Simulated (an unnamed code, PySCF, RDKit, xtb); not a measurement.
# C4H7BO3: ranking a sample of isomers, part 3 of 3

A sample of isomers of C4H7BO3 is drawn. Aim: find which of them has the lowest free energy at 298.15 K, then its properties. The sample is small against all isomers, and the most stable one of this formula need not be in it.

xtb, the unnamed code and PySCF; isolated molecules. The steps go on from the part before.

## Step 14: Electronic excitations (TD-PBE0/def2-SVPD)

An in-house driver calls PySCF's response routines at TD-PBE0/def2-SVPD; it has no typed input.

Output:

```text
coarse grid: 13032 points
cycle   1  E = -406.3111811518  dE =  1.197e+00  |g| = 9.167e-01  |ddm| = 6.246e+00
cycle   2  E = -406.1384865610  dE =  1.727e-01  |g| = 1.330e+00  |ddm| = 3.140e+00
cycle   3  E = -406.4705889076  dE = -3.321e-01  |g| = 9.359e-02  |ddm| = 1.862e+00
cycle   4  E = -406.4719515238  dE = -1.363e-03  |g| = 5.741e-02  |ddm| = 2.517e-01
cycle   5  E = -406.4727318270  dE = -7.803e-04  |g| = 1.416e-02  |ddm| = 1.011e-01
cycle   6  E = -406.4727785920  dE = -4.677e-05  |g| = 3.315e-03  |ddm| = 2.754e-02
cycle   7  E = -406.4727813076  dE = -2.716e-06  |g| = 3.516e-04  |ddm| = 7.168e-03
final grid: 127272 points
cycle   8  E = -406.5490730663  dE = -3.951e-05  |g| = 1.063e-02  |ddm| = 1.419e-01
cycle   9  E = -406.5490528278  dE =  2.024e-05  |g| = 1.496e-02  |ddm| = 3.743e-02
cycle  10  E = -406.5490957784  dE = -4.295e-05  |g| = 1.087e-03  |ddm| = 2.123e-02
cycle  11  E = -406.5490960571  dE = -2.788e-07  |g| = 2.693e-04  |ddm| = 2.245e-03
cycle  12  E = -406.5490960708  dE = -1.365e-08  |g| = 1.307e-04  |ddm| = 5.534e-04
cycle  13  E = -406.5490960749  dE = -4.113e-09  |g| = 2.389e-05  |ddm| = 2.487e-04
cycle  14  E = -406.5490960750  dE = -1.269e-10  |g| = 8.703e-06  |ddm| = 6.486e-05
converged SCF energy = -406.5490960750

Static polarisability (au): isotropic 69.231, principal 55.284 74.185 78.224

Singlet excitations
state   eV       nm        f      main configurations
  1   6.8565    180.8   0.01914   H->L+1 0.63, H->L 0.26
  2   6.9506    178.4   0.00375   H-1->L 0.86, H->L+1 0.08
  3   7.1513    173.4   0.00560   H-1->L+1 0.92
  4   7.2747    170.4   0.21455   H->L 0.40, H->L+2 0.27, H->L+1 0.23
  5   7.5462    164.3   0.16481   H->L+2 0.55, H->L 0.26
  6   7.9142    156.7   0.03974   H->L+3 0.61, H-2->L+1 0.17, H-1->L+2 0.08
  7   7.9461    156.0   0.00692   H-2->L+1 0.56, H-2->L 0.23, H->L+3 0.14
  8   7.9965    155.0   0.00402   H-1->L+2 0.58, H-2->L 0.14, H->L+3 0.12

Triplet excitations (Tamm-Dancoff, eV): 4.3382 6.7301 6.7733
```

The roots found:

| excited state | energy (eV) | strength |
| --- | --- | --- |
| 1 | 6.856 | 0.0191 |
| 2 | 6.951 | 0.0037 |
| 3 | 7.151 | 0.0056 |
| 4 | 7.275 | 0.2145 |
| 5 | 7.546 | 0.1648 |
| 6 | 7.914 | 0.0397 |
| 7 | 7.946 | 0.0069 |
| 8 | 7.997 | 0.0040 |

## Step 15: NMR shieldings (GIAO PBE0/pcSseg-1)

An in-house driver calls PySCF's response routines at GIAO PBE0/pcSseg-1; it has no typed input.

Output:

```text
coarse grid: 13032 points
cycle   1  E = -406.5329282222  dE =  1.267e+00  |g| = 9.620e-01  |ddm| = 3.416e+00
cycle   2  E = -406.3779368757  dE =  1.550e-01  |g| = 1.346e+00  |ddm| = 1.509e+00
cycle   3  E = -406.6974788436  dE = -3.195e-01  |g| = 1.027e-01  |ddm| = 9.820e-01
cycle   4  E = -406.6992081714  dE = -1.729e-03  |g| = 5.896e-02  |ddm| = 1.202e-01
cycle   5  E = -406.7000013722  dE = -7.932e-04  |g| = 1.468e-02  |ddm| = 5.062e-02
cycle   6  E = -406.7000501661  dE = -4.879e-05  |g| = 3.509e-03  |ddm| = 1.175e-02
cycle   7  E = -406.7000530315  dE = -2.865e-06  |g| = 4.427e-04  |ddm| = 2.908e-03
final grid: 127272 points
cycle   8  E = -406.7775468544  dE = -3.642e-05  |g| = 1.150e-02  |ddm| = 2.578e-02
cycle   9  E = -406.7775254297  dE =  2.142e-05  |g| = 1.600e-02  |ddm| = 1.694e-02
cycle  10  E = -406.7775715458  dE = -4.612e-05  |g| = 1.154e-03  |ddm| = 1.010e-02
cycle  11  E = -406.7775718392  dE = -2.934e-07  |g| = 2.814e-04  |ddm| = 1.086e-03
cycle  12  E = -406.7775718532  dE = -1.405e-08  |g| = 1.387e-04  |ddm| = 2.616e-04
cycle  13  E = -406.7775718577  dE = -4.495e-09  |g| = 2.328e-05  |ddm| = 1.183e-04
cycle  14  E = -406.7775718578  dE = -1.065e-10  |g| = 1.027e-05  |ddm| = 2.542e-05
converged SCF energy = -406.7775718578

GIAO shielding tensors (ppm)
atom      isotropic    diamagn.    paramagn.     s11        s22        s33       span
  0 C       62.691     254.987    -192.296    -53.605     66.280    175.398    229.003
  1 C       37.277     258.500    -221.223    -85.365     53.353    143.843    229.209
  2 C      104.597     241.491    -136.894     74.614     96.693    142.484     67.871
  3 C      110.096     249.340    -139.244     77.825    101.339    151.124     73.299
  4 B       77.441     199.250    -121.809     68.685     71.235     92.403     23.717
  5 O      241.659     394.979    -153.321    136.388    254.281    334.308    197.920
  6 O      263.477     385.230    -121.753    188.419    295.264    306.749    118.330
  7 O      232.156     395.758    -163.603    136.384    257.358    302.724    166.340
  8 H       25.688      28.279      -2.591     23.144     24.996     28.925      5.781
  9 H       25.279      31.889      -6.610     22.224     23.496     30.118      7.894
 10 H       25.409      30.400      -4.991     23.557     25.051     27.617      4.060
 11 H       26.320      29.997      -3.677     23.311     24.481     31.167      7.856
 12 H       26.980      28.989      -2.009     23.155     25.796     31.988      8.833
 13 H       27.492      29.902      -2.410     23.681     26.788     32.006      8.324
 14 H       28.122      28.780      -0.658     20.948     24.439     38.978     18.030
```

Isotropic shieldings (absolute, not shifts):

| atoms | shielding (ppm) |
| --- | --- |
| C1 | 62.7 |
| C2 | 37.3 |
| C3 | 104.6 |
| C4 | 110.1 |
| B5 | 77.4 |
| O6 | 241.7 |
| O7 | 263.5 |
| O8 | 232.2 |
| H9 | 25.69 |
| H10 | 25.28 |
| H11 | 25.41 |
| H12 | 26.32 |
| H13 | 26.98 |
| H14 | 27.49 |
| H15 | 28.12 |

## Step 16: The cation at the same geometry (PBE0/def2-SVPD)

The input, input.yaml:

```yaml
crystal:
  periodic: [false, false, false]
  atoms:
    - symbol: C
      position_ang: [-0.115760, -1.744960, -1.103451]
    - symbol: C
      position_ang: [0.763374, -1.591189, -0.111799]
    - symbol: C
      position_ang: [0.868791, -0.377481, 0.772673]
    - symbol: C
      position_ang: [0.604577, -0.687357, 2.288265]
    - symbol: B
      position_ang: [-0.913251, 0.811249, 1.524715]
    - symbol: O
      position_ang: [-0.556384, 0.062539, 2.622599]
    - symbol: O
      position_ang: [-1.961801, 1.666336, 1.493124]
    - symbol: O
      position_ang: [-0.094965, 0.616493, 0.441074]
    - symbol: H
      position_ang: [-0.136738, -2.656985, -1.705489]
    - symbol: H
      position_ang: [-0.833798, -0.956635, -1.343184]
    - symbol: H
      position_ang: [1.491172, -2.382210, 0.110729]
    - symbol: H
      position_ang: [1.876886, 0.060088, 0.648204]
    - symbol: H
      position_ang: [1.446891, -0.371431, 2.926504]
    - symbol: H
      position_ang: [0.419250, -1.759369, 2.465851]
    - symbol: H
      position_ang: [-2.433789, 1.695544, 2.333960]
basis:
  gaussian:
    orbitals: def2-SVPD
total_charge: 1
magnetization:
  spin_polarized: true
  initial_magnetization: 1
hamiltonian:
  xc: {name: PBE0}
```

The run is started by

```sh
$ dft run input.yaml --threads 4 --pin off --max-ram 7830MiB --events-out events.jsonl --progress --plain --runs-dir runs
```

Output, shortened:

```text
Warning: RAYON_NUM_THREADS=4 ignored (pool sized by the plan → 4); use --threads N
Functional definition: PBE0
  name "PBE0"
[...]
1838 factors; their error is unknown
[...]
mean field -11052.99344700 eV, -406.1900171891 hartree, gradient 1.5e-5 eV, S^2 0.755224; 5 other end points of the search recorded, 0 dependent functions left out
reference -11052.99348937 eV, -406.1900187463 hartree; 30, 29 occupied and 195, 196 virtual orbitals, 1838 factors
Total energy: -11052.99348937 eV, -406.1900187463 hartree
```

Run time: 7.2 s. Hardware: 4 threads of AMD EPYC 9R45 (Zen 5), shared host; peak memory 0.99 GiB.

Difference from the parent: 9.77 eV.

## Step 17: The anion at the same geometry (PBE0/def2-SVPD)

Changes to input.yaml since step 16:

```diff
@@ -34,9 +34,6 @@
 basis:
-  gaussian:
-    orbitals: def2-SVPD
-total_charge: 1
-magnetization:
-  spin_polarized: true
-  initial_magnetization: 1
-hamiltonian:
-  xc: {name: PBE0}
+  gaussian: {orbitals: def2-SVPD}
+total_charge: -1
+magnetization: {spin_polarized: true, initial_magnetization: 1}
+hamiltonian: {xc: {name: PBE0}}
+scf: {lower_state_search: "off"}
```

The run is started by

```sh
$ dft run input.yaml --threads 4 --pin off --max-ram 7830MiB --events-out events.jsonl --progress --plain --runs-dir runs
```

Output, shortened:

```text
Warning: RAYON_NUM_THREADS=4 ignored (pool sized by the plan → 4); use --threads N
Functional definition: PBE0
  name "PBE0"
[...]
1838 factors; their error is unknown
[...]
mean field -11061.71746265 eV, -406.5106188510 hartree, gradient 9.1e-6 eV, S^2 0.750234; 0 other end points of the search recorded, 0 dependent functions left out
reference -11061.71750396 eV, -406.5106203690 hartree; 31, 30 occupied and 194, 195 virtual orbitals, 1838 factors
Total energy: -11061.71750396 eV, -406.5106203690 hartree
Checks for a lower state left out: stability, starts, cluster_reference, orbital_swaps, neighbouring_geometries, increment
```

Wall time 2.5 s (4 threads of AMD EPYC 9R45 (Zen 5), shared host); peak memory 0.86 GiB.

Parent less the species with the added electron: -1.05 eV. The extra electron isn't bound at this geometry, so the number measures the basis, not the molecule.

## Step 18: The triplet at the same geometry (PBE0/def2-SVPD)

Changes to input.yaml since step 17:

```diff
@@ -34,6 +34,8 @@
 basis:
-  gaussian: {orbitals: def2-SVPD}
-total_charge: -1
-magnetization: {spin_polarized: true, initial_magnetization: 1}
-hamiltonian: {xc: {name: PBE0}}
-scf: {lower_state_search: "off"}
+  gaussian:
+    orbitals: def2-SVPD
+magnetization:
+  spin_polarized: true
+  initial_magnetization: 2
+hamiltonian:
+  xc: {name: PBE0}
```

The run is started by

```sh
$ dft run input.yaml --threads 4 --pin off --max-ram 7830MiB --events-out events.jsonl --progress --plain --runs-dir runs
```

Output, shortened:

```text
Warning: RAYON_NUM_THREADS=4 ignored (pool sized by the plan → 4); use --threads N
Functional definition: PBE0
  name "PBE0"
[...]
1838 factors; their error is unknown
[...]
mean field -11058.48100854 eV, -406.3916813560 hartree, gradient 5.9e-5 eV, S^2 2.008271; 0 other end points of the search recorded, 0 dependent functions left out
reference -11058.48105248 eV, -406.3916829709 hartree; 31, 29 occupied and 194, 196 virtual orbitals, 1838 factors
Total energy: -11058.48105248 eV, -406.3916829709 hartree
```

Wall time 2.5 s (4 threads of AMD EPYC 9R45 (Zen 5), shared host); peak memory 0.95 GiB.

It lies 4.28 eV above the singlet.

## Step 19: What came out

This closing draws on all 3 parts.

```
                                           quantity                                                                     value
                             lowest structure found                                               C=C[C@@H]1COB(O)O1, singlet
                                      next finalist                            COB1OC=CCO1, singlet, 8.2 kcal/mol higher in G
          share at equilibrium, among the finalists                                                                   100.0 %
                                             funnel  32 starts, 29 minima at GFN2-xTB, 12 screening runs, 3 relaxed, 3 ranked
                     dipole moment (PBE0/def2-SVPD)                                                                    2.30 D
                       HOMO energy (PBE0/def2-SVPD)                                                                  -7.68 eV
                       LUMO energy (PBE0/def2-SVPD)                                                                  -0.01 eV
                     HOMO–LUMO gap (PBE0/def2-SVPD)                                                                   7.67 eV
              lowest excitation (TD-PBE0/def2-SVPD)                                                       6.86 eV (f = 0.019)
       strongest of the states computed, same level                                                       7.27 eV (f = 0.215)
lowest triplet excitation, same level, Tamm-Dancoff                                                                   4.34 eV
                         vertical ionisation energy                                                                   9.77 eV
                         vertical electron affinity                        -1.05 eV (unbound: the value depends on the basis)
                      vertical triplet less singlet                                                                  +4.28 eV
```

**Reading.** The search ends on `C=C[C@@H]1COB(O)O1`. The margin of 8.2 kcal/mol over the next finalist is beyond the usual error of the last level; it says nothing of structures that weren't ranked. r2SCAN-D4/def2-SVP, B3LYP/def2-SVP, HF/def2-SVP and MP2/def2-SVP already put its bonding pattern lowest among the structures in one piece; GFN2-xTB and HF/STO-3G favour the singlet COB1OC=CCO1. 5 minima inside the window were never screened. Lowest found is not proven lowest: the search is finite, and each finalist counts with one conformer. Only 12 drawn patterns were tried, so whole families of isomers are missing, and the result ranks this sample alone.
